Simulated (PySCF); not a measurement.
# C₆H₈NOS+: runs on many settings, part 3 of 3

PySCF 2.14.0. Atoms count from 0. The steps go on from the part before.

## 6. Indirect couplings: mPW1PW91/6-31G

The job: settings as JSON, then the geometry in Å.

```
{"job": {"kind": "j", "xc": "mPW1PW91", "basis": "6-31G", "scf": {"conv": 1e-07}}, "charge": 1, "multiplicity": 1}
C     -1.098100    -0.816760     2.893409
C     -0.448919     0.251745     2.081662
O     -0.097489     1.328491     2.473167
C     -0.224080    -0.089685     0.632843
C      0.385139     0.730055    -0.270464
N      0.473630     0.195971    -1.514591
C      1.086855     0.893483    -2.616812
C     -0.054107    -1.015066    -1.592965
S     -0.690633    -1.568879    -0.134048
H     -0.478591    -1.712709     2.900965
H     -1.230952    -0.466702     3.913675
H     -2.068134    -1.078315     2.473013
H      0.769514     1.711752    -0.052399
H      1.012447     0.302369    -3.526719
H      0.591181     1.852995    -2.770289
H      2.139119     1.082212    -2.398037
H     -0.073876    -1.588926    -2.502320
```

With the program's defaults for keys left out, this is: mPW1PW91/6-31G indirect spin-spin coupling, non-relativistic, gas phase.

Standard output:

```text
final grid: 144176 points
cycle   1  E = -760.9320806888  dE =  2.253e+00  |g| = 8.768e-01  |ddm| = 4.377e+00
cycle   2  E = -758.0332297516  dE =  2.899e+00  |g| = 2.784e+00  |ddm| = 3.936e+00
cycle   3  E = -761.0574060532  dE = -3.024e+00  |g| = 4.570e-01  |ddm| = 3.718e+00
cycle   4  E = -761.1131530665  dE = -5.575e-02  |g| = 2.289e-01  |ddm| = 7.067e-01
cycle   5  E = -761.1205910439  dE = -7.438e-03  |g| = 1.394e-01  |ddm| = 4.531e-01
cycle   6  E = -761.1259177452  dE = -5.327e-03  |g| = 2.564e-02  |ddm| = 1.947e-01
cycle   7  E = -761.1260306270  dE = -1.129e-04  |g| = 1.529e-02  |ddm| = 4.225e-02
cycle   8  E = -761.1260888979  dE = -5.827e-05  |g| = 1.471e-03  |ddm| = 1.894e-02
cycle   9  E = -761.1260893131  dE = -4.153e-07  |g| = 8.787e-04  |ddm| = 2.689e-03
cycle  10  E = -761.1260895048  dE = -1.917e-07  |g| = 2.935e-04  |ddm| = 1.343e-03
cycle  11  E = -761.1260895266  dE = -2.175e-08  |g| = 8.705e-05  |ddm| = 5.469e-04
converged SCF energy = -761.1260895266

Indirect spin-spin couplings (Hz)
  i      j    bonds     total        FC       PSO       DSO        SD
  0 C    9 H    1    145.769   143.756     1.161     0.851         -
  0 C   10 H    1    156.058   154.358     0.927     0.773         -
  0 C   11 H    1    145.706   143.683     1.167     0.856         -
  0 C   12 H    4     -0.287    -0.164     0.141    -0.264         -
  0 C   16 H    5     -0.282    -0.096     0.088    -0.274         -
  1 C    9 H    2     -7.628    -7.673    -0.054     0.099         -
  1 C   10 H    2     -9.201    -8.837    -0.384     0.021         -
  1 C   11 H    2     -7.366    -7.392    -0.071     0.097         -
  1 C   12 H    3      2.509     2.656    -0.214     0.068         -
  1 C   14 H    5      0.237     0.339     0.023    -0.125         -
  1 C   15 H    5      0.269     0.372     0.025    -0.128         -
  1 C   16 H    4      1.114     1.350     0.092    -0.328         -
  2 O    9 H    3     -3.685    -4.357     0.445     0.228         -
  2 O   10 H    3     -0.633    -1.506     0.860     0.012         -
  2 O   11 H    3     -3.594    -4.303     0.476     0.233         -
  2 O   12 H    4      0.498     0.688    -0.030    -0.160         -
  2 O   14 H    6      0.210     0.178    -0.005     0.036         -
  2 O   15 H    6      0.229     0.195    -0.008     0.041         -
  2 O   16 H    5      0.195     0.204    -0.182     0.173         -
  3 C    9 H    3      0.173     0.043    -0.079     0.208         -
  3 C   10 H    3      7.407     7.548     0.159    -0.300         -
  3 C   11 H    3      0.292     0.162    -0.088     0.218         -
  3 C   12 H    2      0.603     1.903    -1.138    -0.162         -
  3 C   13 H    4      0.307     0.578     0.049    -0.320         -
  3 C   14 H    4     -1.744    -1.609     0.066    -0.201         -
  3 C   15 H    4     -1.905    -1.764     0.061    -0.202         -
  3 C   16 H    3      1.299     1.874    -0.082    -0.493         -
  4 C    9 H    4     -0.654    -0.564     0.093    -0.183         -
  4 C   10 H    4      1.603     1.751     0.131    -0.279         -
  4 C   11 H    4     -0.608    -0.511     0.098    -0.194         -
  4 C   12 H    1    202.564   201.417    -0.081     1.227         -
  4 C   13 H    3      7.222     7.635     0.067    -0.480         -
  4 C   14 H    3      2.852     2.965    -0.169     0.055         -
  4 C   15 H    3      2.682     2.808    -0.153     0.027         -
  4 C   16 H    3      6.276     6.816     0.038    -0.578         -
  5 N   10 H    5     -0.243    -0.325    -0.022     0.104         -
  5 N   12 H    2     -2.359    -2.858     0.439     0.060         -
  5 N   13 H    2      1.625     1.621     0.004    -0.001         -
  5 N   14 H    2      2.688     2.776    -0.078    -0.010         -
  5 N   15 H    2      2.842     2.936    -0.084    -0.010         -
  5 N   16 H    2      0.155    -0.601     0.665     0.091         -
  6 C    9 H    6     -0.152    -0.029     0.060    -0.184         -
  6 C   12 H    3      2.548     2.524    -0.021     0.046         -
  6 C   13 H    1    158.294   156.979     0.525     0.791         -
  6 C   14 H    1    161.065   159.797     0.488     0.780         -
  6 C   15 H    1    160.884   159.617     0.488     0.778         -
  6 C   16 H    3      2.983     3.046    -0.053    -0.009         -
  7 C    9 H    5     -0.186    -0.004     0.038    -0.219         -
  7 C   12 H    3      8.538     8.974     0.124    -0.560         -
  7 C   13 H    3      4.902     5.009    -0.291     0.184         -
  7 C   14 H    3      6.967     7.280     0.040    -0.354         -
  7 C   15 H    3      6.669     6.970     0.027    -0.328         -
  7 C   16 H    1    215.172   214.254    -0.258     1.176         -
  8 S    9 H    4      0.732     0.619     0.046     0.066         -
  8 S   10 H    4      1.114     1.134     0.055    -0.075         -
  8 S   11 H    4      0.854     0.727     0.053     0.074         -
  8 S   12 H    3      0.839     1.100    -0.121    -0.140         -
  8 S   13 H    4     -0.222    -0.035    -0.114    -0.073         -
  8 S   15 H    4      0.155     0.309    -0.068    -0.086         -
  8 S   16 H    2      6.271     7.760    -1.412    -0.078         -
  9 H   10 H    2    -22.400   -21.095     1.035    -2.340         -
  9 H   11 H    2    -26.402   -25.498     1.158    -2.062         -
  9 H   12 H    5     -0.396     0.222     0.369    -0.986         -
  9 H   13 H    7     -0.443     0.004     0.230    -0.677         -
  9 H   14 H    7     -0.376     0.088     0.261    -0.724         -
  9 H   15 H    7     -0.196     0.137     0.161    -0.494         -
  9 H   16 H    6     -0.481     0.196     0.231    -0.908         -
 10 H   11 H    2    -22.022   -20.709     1.033    -2.347         -
 10 H   12 H    5     -0.560     0.047     0.388    -0.994         -
 10 H   13 H    7     -0.497     0.002     0.301    -0.801         -
 10 H   14 H    7     -0.422    -0.011     0.252    -0.663         -
 10 H   15 H    7     -0.420    -0.007     0.252    -0.665         -
 10 H   16 H    6     -0.718     0.035     0.378    -1.132         -
 11 H   12 H    5     -0.425     0.219     0.387    -1.032         -
 11 H   13 H    7     -0.447     0.003     0.228    -0.678         -
 11 H   14 H    7     -0.244     0.115     0.178    -0.537         -
 11 H   15 H    7     -0.384     0.087     0.261    -0.732         -
 11 H   16 H    6     -0.493     0.194     0.230    -0.917         -
 12 H   13 H    4     -1.062     0.007     0.635    -1.704         -
 12 H   14 H    4     -0.386    -0.848    -0.366     0.828         -
 12 H   15 H    4     -0.543    -0.899    -0.298     0.654         -
 12 H   16 H    4     -0.525     0.938     0.725    -2.188         -
 13 H   14 H    2    -22.527   -21.044     0.949    -2.432         -
 13 H   15 H    2    -22.655   -21.190     0.959    -2.424         -
 13 H   16 H    4      0.492    -0.530    -0.737     1.759         -
 14 H   15 H    2    -24.944   -23.641     1.047    -2.350         -
 14 H   16 H    4     -2.757    -1.961     0.404    -1.200         -
 15 H   16 H    4     -2.882    -2.149     0.364    -1.096         -
```

It took 32 s on 1 thread of Arm Neoverse N1, shared host; peak memory 0.76 GiB.

The basis is not made for couplings: without tight functions at the nuclei these values are rough.

In short: J(C7,H16) 215.2 Hz, J(C4,H12) 202.6 Hz, J(C6,H13) 160.1 Hz (means over like pairs).

## 7. Run by run: spin-spin couplings

Couplings (Hz), each a mean over the pairs like the one named, with basis size and wall time:

```tsv
run	C4–H12	C7–H16	C6–H13	C0–H9	H9–H10	H13–H14	C3–H12	functions	time
KT2/ANO-RCC-VDZP	203.1	199.3	118.8	100.7	-23.9	-23.2	11.5	170	3.4 min
HCTH407/ANO-RCC-VDZP	188.3	184.7	107.4	87.2	-20.2	-19.2	9.6	170	5 min
mPW1PW91/6-31G	202.6	215.2	160.1	149.2	-23.6	-23.4	0.6	101	32 s
```

## 8. What came out

What follows sums up all 3 parts.

```
                                                              quantity                                       value
                                ¹³C shifts against TMS (PBE0/pcSseg-1)  187.1, 164.6, 153.3, 145.1, 42.0, 30.2 ppm
¹H shifts against TMS (PBE0/pcSseg-1, means over atoms taken as alike)                  8.75, 8.73, 4.54, 3.00 ppm
                                ¹⁷O shifts against H2O (PBE0/pcSseg-1)                                   675.5 ppm
                                ¹⁵N shifts against NH3 (PBE0/pcSseg-1)                                   237.3 ppm
                                ³³S shifts against CS2 (PBE0/pcSseg-1)                                     284 ppm
                                       lowest singlet (PBE0/def2-SVPD)                 3.37 eV (367 nm), f = 0.000
                              brightest single state of those computed                 state 3, 5.23 eV, f = 0.151
                                                        lowest triplet                                     2.94 eV
                      largest coupling of the table (KT2/ANO-RCC-VDZP)                    ¹J(C,H) C4–H12, 203.1 Hz
                              range of J(C4,H12), mean over like pairs                           188.3 to 203.1 Hz
```

What this shows: Single values in the summary come from the first run of each kind that ended normally (PBE0/pcSseg-1; PBE0/def2-SVPD; KT2/ANO-RCC-VDZP), which need not be the best level. At PBE0/pcSseg-1: The widest tensor belongs to O2: span 1272 ppm, with a paramagnetic part of -740 ppm. NICS(1)zz of -25 ppm above the planar ring from C3 marks a diatropic (aromatic) ring current. By nearest atom (PBE0/pcSseg-1), the HOMO sits on O2 68 %; C0, C3 about 9 % each and the LUMO on C7 27 %; S8 24 %. The lowest singlet, at 3.37 eV, is HOMO→LUMO 0.86, HOMO→LUMO+1 0.12 and is dark; of the 6 states computed, the strongest absorption comes from state 3 at 5.23 eV (the last state computed is bright too, and its partners may lie past the list). The lowest triplet lies 0.44 eV below the lowest singlet (triplets in Tamm-Dancoff, singlets in full TDDFT). In the run at KT2/ANO-RCC-VDZP, the largest coupling of the table is C4–H12, 203.1 Hz, of which the Fermi-contact term gives 202.3 Hz. Couplings across rotatable bonds belong to this one conformer; where others are populated, the observed values are averages. The coupling C4–H12, as a mean over pairs of its kind, runs from 188.3 Hz (HCTH407/ANO-RCC-VDZP) to 203.1 Hz (KT2/ANO-RCC-VDZP). Couplings from bases without tight functions are rough.
